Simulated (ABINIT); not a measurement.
TbO:

```xyz
2
Lattice="2.7838 0.0000 0.0000 0.0000 2.7838 0.0000 0.0000 0.0000 2.7838" Properties=species:S:1:pos:R:3 pbc="T T T"
Tb    0.0000    0.0000    0.0000
O     1.3919    1.3919    1.3919
```

The cell comes from a database or a generator and needn't be the stable form of this composition.

Base run:

- Program: ABINIT 10.8.3 (patched build)
- Functional: PBEsol
- Potentials or basis: JTH PAW PBE v2.0
- Cutoff: 680 eV
- k mesh: 7 × 7 × 7
- Occupations: gaussian, width 0.05 eV
- Spin: collinear spin, ferromagnetic start
- Starting moments: [6.0, 0.0] μB
- Hubbard terms: Tb f U = 3 eV

Its results: band gap on the k mesh none (metal or under the smearing width); pressure 44.0 GPa; net moment 6.07 μB per cell; site moments Tb +5.99; O +0.01 μB.

**Question.** The run is repeated on the same cell with these changes: functional from PBEsol to PBE. What comes out?

**Answer.** Band gap on the k mesh none (metal or under the smearing width); pressure 54.9 GPa; net moment 6.03 μB per cell; site moments Tb +5.96; O +0.01 μB.

PBE binds less tightly than PBEsol, so the same cell stands under more pressure.

Caveats: the magnetic or orbital state may not be the lowest; the pressure on the cell as given is tens of GPa; spin-orbit coupling is left out, which moves the levels of the heavy elements; the PAW data sets were made with another functional, which shifts forces and pressure a little (some runs).

Wall times with 2 atoms in the input: PBE+U single point, 77 s; PBEsol+U single point, 96 s. They ran on one thread of Arm Neoverse V1. Launch command: `abinit run.abi > log 2>&1`. The times give a sense of scale, and aren't a controlled comparison. The hosts were shared with other jobs.
